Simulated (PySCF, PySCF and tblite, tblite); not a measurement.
# C₅H₃N₃O: telling isomers apart by computed NMR, part 4 of 4

PySCF and tblite. Atoms count from 0. The steps go on from the part before.

## 25. Single-point energy, isomer A, conformer 1: BLYP/cc-pVDZ

What the job is given:

```
{"job": {"xc": "BLYP", "basis": "cc-pVDZ", "kind": "sp"}, "charge": 0, "multiplicity": 1}
C      0.560627    -1.611110     0.373880
O      0.848221    -0.466184    -0.416631
C     -0.029278     0.615095    -0.286611
C      0.433551     1.698308    -1.181547
N      0.767090     2.554555    -1.864327
C     -0.066801     1.143589     1.100630
N     -0.105705     1.552469     2.170242
C     -1.419163     0.259038    -0.669478
N     -2.495032    -0.010316    -0.957056
H      1.340144    -2.337016     0.142027
H     -0.420247    -2.029564     0.120062
H      0.587793    -1.369550     1.442782
```

The program printed:

```text
coarse grid: 11568 points
cycle   1  E = -431.3404771165  dE =  1.454e+00  |g| = 1.034e+00  |ddm| = 7.635e+00
cycle   2  E = -429.0169833217  dE =  2.323e+00  |g| = 3.421e+00  |ddm| = 5.170e+00
cycle   3  E = -431.5317528390  dE = -2.515e+00  |g| = 4.235e-01  |ddm| = 4.127e+00
cycle   4  E = -431.5557552659  dE = -2.400e-02  |g| = 2.618e-01  |ddm| = 8.023e-01
cycle   5  E = -431.5696373676  dE = -1.388e-02  |g| = 5.088e-02  |ddm| = 3.548e-01
cycle   6  E = -431.5702189480  dE = -5.816e-04  |g| = 1.343e-02  |ddm| = 9.378e-02
cycle   7  E = -431.5702499530  dE = -3.100e-05  |g| = 6.553e-03  |ddm| = 2.390e-02
cycle   8  E = -431.5702581169  dE = -8.164e-06  |g| = 2.534e-03  |ddm| = 9.915e-03
final grid: 116344 points
cycle   9  E = -431.6123085158  dE = -1.217e-05  |g| = 1.095e-02  |ddm| = 5.988e-02
cycle  10  E = -431.6121385407  dE =  1.700e-04  |g| = 2.982e-02  |ddm| = 5.100e-02
cycle  11  E = -431.6123273166  dE = -1.888e-04  |g| = 6.384e-03  |ddm| = 3.809e-02
cycle  12  E = -431.6123356732  dE = -8.357e-06  |g| = 1.671e-03  |ddm| = 8.793e-03
cycle  13  E = -431.6123361897  dE = -5.164e-07  |g| = 6.935e-04  |ddm| = 2.436e-03
cycle  14  E = -431.6123362911  dE = -1.014e-07  |g| = 1.358e-04  |ddm| = 8.296e-04
cycle  15  E = -431.6123362945  dE = -3.391e-09  |g| = 4.806e-05  |ddm| = 2.524e-04
cycle  16  E = -431.6123362950  dE = -5.474e-10  |g| = 4.617e-06  |ddm| = 7.569e-05
converged SCF energy = -431.6123362950
```

It took 15 s on 1 thread of Arm Neoverse V2, shared host.

Key values: HOMO -7.70 eV, LUMO -2.68 eV; dipole 3.45 D.

## 26. Boltzmann average, isomer A: properties at wB97X-D/6-31G*

What the job is given:

```
{"job": {"study": "conf", "smiles": "COC(C#N)(C#N)C#N", "search": {"seed": 9775, "n_embed": 90, "ff_keep": 18, "window": 2.5, "nmax": 4, "temps": [250, 298.15, 350], "t_ref": 298.15, "order": 0.001}, "level": {"nmr": {"xc": "wB97X-D", "basis": "6-31G*"}, "sp": {"xc": "BLYP", "basis": "cc-pVDZ"}, "alter": {"geometry": "GFN1-xTB"}, "change": "wB97X-D/6-31G*; energies BLYP/cc-pVDZ; GFN1-xTB geometries"}, "kind": "conf"}, "charge": 0, "multiplicity": 1}
C      0.560627    -1.611110     0.373880
O      0.848221    -0.466184    -0.416631
C     -0.029278     0.615095    -0.286611
C      0.433551     1.698308    -1.181547
N      0.767090     2.554555    -1.864327
C     -0.066801     1.143589     1.100630
N     -0.105705     1.552469     2.170242
C     -1.419163     0.259038    -0.669478
N     -2.495032    -0.010316    -0.957056
H      1.340144    -2.337016     0.142027
H     -0.420247    -2.029564     0.120062
H      0.587793    -1.369550     1.442782
```

The program printed:

```text
conformer  sym    E(xTB)   E(DFT)   G(298.15 K)  weight  dipole/D
    1     Cs      0.000    0.000    0.000   1.0000    3.454

mean shielding (ppm) by class
class atoms           250 K   298.15 K      350 K
  0 C  0            143.003    143.003    143.003
  1 O  1            296.635    296.635    296.635
  2 C  2            139.512    139.512    139.512
  3 C  3,5,7         96.141     96.141     96.141
  4 N  4,6,8        -11.605    -11.605    -11.605
  5 H  9,10,11       28.639     28.639     28.639
```

Wall time 31 s (1 thread of Arm Neoverse V2, shared host). This counts the runs that the step sums up.

Against the first level, at 298 K (shieldings, ppm; largest changes first):

```
       atoms  WP04/pcSseg-1 in tetrahydrofuran  wB97X-D/6-31G*  change
          O1                             241.4           296.6   +55.2
  N4, N6, N8                             -44.7           -11.6   +33.1
  C3, C5, C7                              65.9            96.1   +30.2
          C0                             114.6           143.0   +28.4
          C2                             116.1           139.5   +23.4
H9, H10, H11                             27.93           28.64   +0.71
```

Weights: from B3LYP/def2-SVP in tetrahydrofuran energies 1: 100 %; from BLYP/cc-pVDZ energies 1: 100 % (with a dispersion term where the level has one and the same thermal terms, so they don't follow from the SCF energies alone). Times: 32 s and 31 s.

## 27. Shieldings, isomer A, conformer 1: HCTH407/def2-SVP

The job, as its differences from that of step 25:

```diff
@@ -1,2 +1,2 @@
-{"job": {"xc": "BLYP", "basis": "cc-pVDZ", "kind": "sp"}, "charge": 0, "multiplicity": 1}
+{"job": {"xc": "HCTH407", "basis": "def2-SVP", "scf": {"level_shift": 0.2}, "kind": "nmr", "pop": false}, "charge": 0, "multiplicity": 1}
 C      0.560627    -1.611110     0.373880
```

The program printed:

```text
final grid: 116344 points
cycle   1  E = -430.9405482781  dE =  1.443e+00  |g| = 1.213e+00  |ddm| = 4.301e+00
cycle   2  E = -429.8748114321  dE =  1.066e+00  |g| = 2.617e+00  |ddm| = 3.794e+00
cycle   3  E = -431.1260723766  dE = -1.251e+00  |g| = 8.172e-01  |ddm| = 1.520e+00
cycle   4  E = -431.2589387245  dE = -1.329e-01  |g| = 2.494e-01  |ddm| = 8.413e-01
cycle   5  E = -431.2735082064  dE = -1.457e-02  |g| = 4.796e-02  |ddm| = 2.630e-01
cycle   6  E = -431.2740769866  dE = -5.688e-04  |g| = 1.045e-02  |ddm| = 8.649e-02
cycle   7  E = -431.2741122791  dE = -3.529e-05  |g| = 2.313e-03  |ddm| = 2.337e-02
cycle   8  E = -431.2741137785  dE = -1.499e-06  |g| = 1.636e-03  |ddm| = 6.675e-03
cycle   9  E = -431.2741144154  dE = -6.369e-07  |g| = 4.706e-04  |ddm| = 2.395e-03
cycle  10  E = -431.2741144786  dE = -6.318e-08  |g| = 1.425e-04  |ddm| = 8.859e-04
cycle  11  E = -431.2741144860  dE = -7.458e-09  |g| = 4.555e-05  |ddm| = 3.009e-04
cycle  12  E = -431.2741144871  dE = -1.040e-09  |g| = 1.759e-05  |ddm| = 1.063e-04
cycle  13  E = -431.2741144872  dE = -1.486e-10  |g| = 1.547e-05  |ddm| = 4.968e-05
level shift removed, Fock matrix diagonalised once more
converged SCF energy = -431.2741144872

GIAO shielding tensors (ppm)
atom      isotropic    diamagn.    paramagn.     s11        s22        s33       span
  0 C      138.499     244.399    -105.899    110.996    114.483    190.020     79.024
  1 O      282.085     391.233    -109.148    253.247    261.976    331.030     77.783
  2 C      133.421     243.783    -110.362    112.814    119.597    167.852     55.039
  3 C       92.164     272.187    -180.022     -9.116     -3.060    288.669    297.785
  4 N      -12.874     324.913    -337.787   -166.241   -156.890    284.509    450.750
  5 C       93.075     276.539    -183.464     -6.379     -1.918    287.523    293.901
  6 N      -15.069     327.269    -342.338   -175.317   -151.399    281.510    456.826
  7 C       93.083     276.536    -183.453     -6.358     -1.915    287.522    293.880
  8 N      -15.086     327.265    -342.351   -175.338   -151.407    281.489    456.827
  9 H       27.998      28.646      -0.648     24.287     25.853     33.852      9.565
 10 H       28.181      30.849      -2.668     24.725     26.651     33.168      8.444
 11 H       28.182      30.856      -2.674     24.726     26.651     33.170      8.444
```

It took 19 s on 1 thread of Arm Neoverse V2, shared host.

Key values: HOMO -8.19 eV, LUMO -3.13 eV; dipole 3.52 D.

## 28. Single-point energy, isomer A, conformer 1: r2SCAN/def2-SVPD

The job, as its differences from that of step 27:

```diff
@@ -1,2 +1,2 @@
-{"job": {"xc": "HCTH407", "basis": "def2-SVP", "scf": {"level_shift": 0.2}, "kind": "nmr", "pop": false}, "charge": 0, "multiplicity": 1}
+{"job": {"xc": "r2SCAN", "basis": "def2-SVPD", "kind": "sp"}, "charge": 0, "multiplicity": 1}
 C      0.560627    -1.611110     0.373880
```

The program printed:

```text
coarse grid: 53856 points
cycle   1  E = -430.9532797053  dE =  1.318e+00  |g| = 9.248e-01  |ddm| = 5.620e+00
cycle   2  E = -429.3576439441  dE =  1.596e+00  |g| = 2.843e+00  |ddm| = 6.159e+00
cycle   3  E = -431.1144270464  dE = -1.757e+00  |g| = 3.438e-01  |ddm| = 5.113e+00
cycle   4  E = -431.1337490658  dE = -1.932e-02  |g| = 1.654e-01  |ddm| = 5.937e-01
cycle   5  E = -431.1392502699  dE = -5.501e-03  |g| = 3.631e-02  |ddm| = 2.619e-01
cycle   6  E = -431.1395418654  dE = -2.916e-04  |g| = 8.167e-03  |ddm| = 6.329e-02
cycle   7  E = -431.1395536091  dE = -1.174e-05  |g| = 3.842e-03  |ddm| = 1.875e-02
cycle   8  E = -431.1395564787  dE = -2.870e-06  |g| = 1.491e-03  |ddm| = 5.799e-03
final grid: 116344 points
cycle   9  E = -431.1418290840  dE =  3.638e-06  |g| = 5.353e-03  |ddm| = 2.794e-02
cycle  10  E = -431.1417766408  dE =  5.244e-05  |g| = 1.627e-02  |ddm| = 2.474e-02
cycle  11  E = -431.1418347071  dE = -5.807e-05  |g| = 1.665e-03  |ddm| = 1.877e-02
cycle  12  E = -431.1418352437  dE = -5.367e-07  |g| = 6.735e-04  |ddm| = 2.613e-03
cycle  13  E = -431.1418353417  dE = -9.801e-08  |g| = 1.130e-04  |ddm| = 9.418e-04
cycle  14  E = -431.1418353444  dE = -2.655e-09  |g| = 2.625e-05  |ddm| = 1.815e-04
cycle  15  E = -431.1418353445  dE = -1.215e-10  |g| = 7.486e-06  |ddm| = 4.823e-05
converged SCF energy = -431.1418353445
```

Wall time 39 s (1 thread of Arm Neoverse V2, shared host).

Key values: HOMO -8.64 eV, LUMO -3.18 eV; dipole 3.76 D.

## 29. Averages, isomer A: properties at HCTH407/def2-SVP

What the job is given:

```
{"job": {"study": "conf", "smiles": "COC(C#N)(C#N)C#N", "search": {"seed": 9775, "n_embed": 90, "ff_keep": 18, "window": 2.5, "nmax": 4, "temps": [250, 298.15, 350], "t_ref": 298.15, "order": 0.001}, "level": {"nmr": {"xc": "HCTH407", "basis": "def2-SVP", "scf": {"level_shift": 0.2}}, "sp": {"xc": "r2SCAN", "basis": "def2-SVPD"}, "alter": {"geometry": "GFN1-xTB"}, "change": "HCTH407/def2-SVP; energies r2SCAN/def2-SVPD; level_shift 0.2; GFN1-xTB geometries"}, "kind": "conf"}, "charge": 0, "multiplicity": 1}
C      0.560627    -1.611110     0.373880
O      0.848221    -0.466184    -0.416631
C     -0.029278     0.615095    -0.286611
C      0.433551     1.698308    -1.181547
N      0.767090     2.554555    -1.864327
C     -0.066801     1.143589     1.100630
N     -0.105705     1.552469     2.170242
C     -1.419163     0.259038    -0.669478
N     -2.495032    -0.010316    -0.957056
H      1.340144    -2.337016     0.142027
H     -0.420247    -2.029564     0.120062
H      0.587793    -1.369550     1.442782
```

The program printed:

```text
conformer  sym    E(xTB)   E(DFT)   G(298.15 K)  weight  dipole/D
    1     Cs      0.000    0.000    0.000   1.0000    3.758

mean shielding (ppm) by class
class atoms           250 K   298.15 K      350 K
  0 C  0            138.499    138.499    138.499
  1 O  1            282.084    282.084    282.084
  2 C  2            133.421    133.421    133.421
  3 C  3,5,7         92.774     92.774     92.774
  4 N  4,6,8        -14.343    -14.343    -14.343
  5 H  9,10,11        28.12      28.12      28.12
```

Wall time 57 s (1 thread of Arm Neoverse V2, shared host). This counts the runs that the step sums up.

Against the first level, at 298 K (shieldings, ppm; largest changes first):

| atoms | WP04/pcSseg-1 in tetrahydrofuran | HCTH407/def2-SVP | change |
| --- | --- | --- | --- |
| O1 | 241.4 | 282.1 | +40.6 |
| N4, N6, N8 | -44.7 | -14.3 | +30.4 |
| C3, C5, C7 | 65.9 | 92.8 | +26.8 |
| C0 | 114.6 | 138.5 | +23.9 |
| C2 | 116.1 | 133.4 | +17.3 |
| H9, H10, H11 | 27.93 | 28.12 | +0.19 |

Weights: from B3LYP/def2-SVP in tetrahydrofuran energies 1: 100 %; from r2SCAN/def2-SVPD energies 1: 100 % (with a dispersion term where the level has one and the same thermal terms, so they don't follow from the SCF energies alone). Times: 32 s and 57 s.

## 30. The test of assignment

What the job is given:

```
{"job": {"study": "set", "relation": "constitutional isomers", "members": [{"smiles": "[CH3:1][O:2][C:3]([C:4]#[N:5])([C:6]#[N:7])[C:8]#[N:9]"}, {"smiles": "[N:1]#[C:2][C:3]([C:4]#[N:5])([C:6]#[N:7])[CH2:8][OH:9]"}, {"smiles": "[CH:1]#[C:2][c:3]1[n:4][c:5]([N:6]=[CH2:7])[n:8][o:9]1"}, {"smiles": "[CH:1]#[C:2][c:3]1[n:4][o:5][c:6]([N:7]=[CH2:8])[n:9]1"}, {"smiles": "[O:1]=[CH:2][C:3]#[C:4][c:5]1[n:6][n:7][cH:8][nH:9]1"}], "charge": 0, "search": {"seed": 9775, "n_embed": 90, "ff_keep": 18, "window": 2.5, "nmax": 4, "temps": [250, 298.15, 350], "t_ref": 298.15, "order": 0.001}, "level": {"nmr": {"xc": "WP04", "basis": "pcSseg-1", "solvent": "tetrahydrofuran"}, "sp": {"xc": "B3LYP", "basis": "def2-SVP", "solvent": "tetrahydrofuran"}}, "dp4": {"C": [2.5, 10], "H": [0.12, 10]}, "second_levels": [{"nmr": {"xc": "wB97X-D", "basis": "6-31G*"}, "wide": true, "sp": {"xc": "BLYP", "basis": "cc-pVDZ"}, "alter": {"geometry": "GFN1-xTB"}, "change": "wB97X-D/6-31G*; energies BLYP/cc-pVDZ; GFN1-xTB geometries"}, {"nmr": {"xc": "HCTH407", "basis": "def2-SVP", "scf": {"level_shift": 0.2}}, "wide": true, "sp": {"xc": "r2SCAN", "basis": "def2-SVPD"}, "alter": {"geometry": "GFN1-xTB"}, "change": "HCTH407/def2-SVP; energies r2SCAN/def2-SVPD; level_shift 0.2; GFN1-xTB geometries"}], "kind": "set"}, "charge": 0, "multiplicity": 1}
C      0.553340    -1.604421     0.375978
O      0.864481    -0.479858    -0.421936
C     -0.024418     0.607526    -0.286651
C      0.417459     1.695282    -1.167676
N      0.744782     2.550718    -1.844762
C     -0.069603     1.148699     1.081608
N     -0.090805     1.538275     2.152884
C     -1.406503     0.273774    -0.668089
N     -2.469349    -0.018244    -0.959493
H      1.328934    -2.331900     0.147881
H     -0.427271    -2.019973     0.120943
H      0.580152    -1.360565     1.443285
```

The program printed:

```text
isomer  G rel   conformers  SMILES
A    15.845      1   COC(C#N)(C#N)C#N
B     0.000      1   N#CC(C#N)(C#N)CO
C    35.987      1   C#Cc1nc(N=C)no1
D    33.983      2   C#Cc1noc(N=C)n1
E     1.426      1   O=CC#Cc1nnc[nH]1

signals of isomer A at the second level: probabilities [0.99929, 0.0, 0.00056, 0.00016, 0.0]

signals of isomer A at the second level: probabilities [0.99253, 0.0, 0.00591, 0.00156, 0.0]
```

The 5 candidates (constitutional isomers), with energies and dipoles from their ensembles above, at 298 K; shieldings at WP04/pcSseg-1 in tetrahydrofuran:

```csv
isomer,SMILES,conformers,ΔE,ΔG,μ rms (D)
A,COC(C#N)(C#N)C#N,1,16.64,15.85,4.12
B,N#CC(C#N)(C#N)CO,1,0.45,0.00,6.09
C,C#Cc1nc(N=C)no1,1,35.57,35.99,3.64
D,C#Cc1noc(N=C)n1,2,33.64,33.98,3.53
E,O=CC#Cc1nnc[nH]1,1,0.00,1.43,4.70
```

Energies in kcal/mol.

The signals of isomer A, computed at a second level (wB97X-D/6-31G* on GFN1-xTB geometries), stand in for a spectrum. The test takes 5 C values. Each candidate's shieldings are matched to them as sorted lists by a straight-line fit, or by a shift alone where signals are few or close (slope 1; a small slope inflates the errors), and the errors are weighed by Student-t tails (C: width 2.5 ppm).

| candidate | C slope | C mean error | C largest | P(C) | P(all) |
| --- | --- | --- | --- | --- | --- |
| A | 1.09 | 0.4 | 1.1 | 99.9 | 99.9 |
| B | 1.31 | 6.5 | 16.2 | 0.0 | 0.0 |
| C | 2.10 | 3.4 | 5.4 | 0.1 | 0.1 |
| D | 2.12 | 3.8 | 5.6 | 0.0 | 0.0 |
| E | 1.44 | 7.2 | 16.0 | 0.0 | 0.0 |

Errors in ppm, probabilities in per cent.

The signals of isomer A, computed at a second level (HCTH407/def2-SVP on GFN1-xTB geometries), stand in for a spectrum. The test takes 5 C values. Each candidate's shieldings are matched to them as sorted lists by a straight-line fit, or by a shift alone where signals are few or close (slope 1; a small slope inflates the errors), and the errors are weighed by Student-t tails (C: width 2.5 ppm).

```
candidate  C slope  C mean error  C largest  P(C)  P(all)
        A     1.14           0.8        2.0  99.3    99.3
        B     1.38           5.9       14.7   0.0     0.0
        C     2.19           2.9        4.3   0.6     0.6
        D     2.22           3.2        5.3   0.2     0.2
        E     1.51           6.6       15.3   0.0     0.0
```

Errors in ppm, probabilities in per cent.

## 31. Summary of results

What follows sums up all 4 parts.

```
                                                        quantity                                                 value
                                            conformers, isomer A  1; the first in weight is no. 1 (Cs), 100 % at 298 K
                               root-mean-square dipole, isomer A                                                4.12 D
averaged 13C shifts, isomer A (WP04/pcSseg-1 in tetrahydrofuran)                                 109.8, 61.2, 59.7 ppm
 averaged 1H shifts, isomer A (WP04/pcSseg-1 in tetrahydrofuran)                                              4.05 ppm
                                            conformers, isomer B  1; the first in weight is no. 1 (Cs), 100 % at 298 K
                               root-mean-square dipole, isomer B                                                6.09 D
averaged 13C shifts, isomer B (WP04/pcSseg-1 in tetrahydrofuran)                                 111.4, 76.4, 31.1 ppm
 averaged 1H shifts, isomer B (WP04/pcSseg-1 in tetrahydrofuran)                                        4.84, 2.56 ppm
                                            conformers, isomer C  1; the first in weight is no. 1 (C1), 100 % at 298 K
                               root-mean-square dipole, isomer C                                                3.64 D
averaged 13C shifts, isomer C (WP04/pcSseg-1 in tetrahydrofuran)                   182.8, 173.2, 172.1, 96.7, 67.6 ppm
 averaged 1H shifts, isomer C (WP04/pcSseg-1 in tetrahydrofuran)                                  8.12, 7.96, 3.73 ppm
                                            conformers, isomer D   2; the first in weight is no. 1 (C1), 74 % at 298 K
                               root-mean-square dipole, isomer D                                                3.53 D
averaged 13C shifts, isomer D (WP04/pcSseg-1 in tetrahydrofuran)                   188.1, 175.3, 165.0, 92.5, 69.4 ppm
 averaged 1H shifts, isomer D (WP04/pcSseg-1 in tetrahydrofuran)                                  8.24, 7.96, 3.42 ppm
                                            conformers, isomer E  1; the first in weight is no. 1 (Cs), 100 % at 298 K
                               root-mean-square dipole, isomer E                                                4.70 D
averaged 13C shifts, isomer E (WP04/pcSseg-1 in tetrahydrofuran)                   182.1, 150.4, 144.4, 99.6, 88.6 ppm
 averaged 1H shifts, isomer E (WP04/pcSseg-1 in tetrahydrofuran)                                 10.12, 9.40, 8.41 ppm
                                           lowest in free energy                                              isomer B
            signals of A (wB97X-D/6-31G* on GFN1-xTB geometries)                                     best fit A, 100 %
          signals of A (HCTH407/def2-SVP on GFN1-xTB geometries)                                      best fit A, 99 %
```

In words: The search found one conformer for isomer A in the window, so the averages are its own values. The search found one conformer for isomer B in the window, so the averages are its own values. Protons on O, N, S or Se exchange and bind to solvent, so their values hold for the lone molecule only. The search found one conformer for isomer C in the window, so the averages are its own values. Conformer 1 leads for isomer D with 74 % at 298 K, and its share goes from 77 % at 250 K to 71 % at 350 K. Among conformers of isomer D over 5 %, C5 differs by 2.2 ppm, while the average moves by 0.1 ppm from 250 to 350 K. The search found one conformer for isomer E in the window, so the averages are its own values. Between WP04/pcSseg-1 in tetrahydrofuran and wB97X-D/6-31G*, O1 of isomer A changes most, by 55.2 ppm of raw shielding (the geometries differ too). Between WP04/pcSseg-1 in tetrahydrofuran and HCTH407/def2-SVP, O1 of isomer A changes most, by 40.6 ppm of raw shielding (the geometries differ too). The test names the right isomer, A, with 100 %. The test names the right isomer, A, with 99 %. The stand-in spectrum is computed, so it shares conformers and some errors with the candidates; a measured one would test harder.
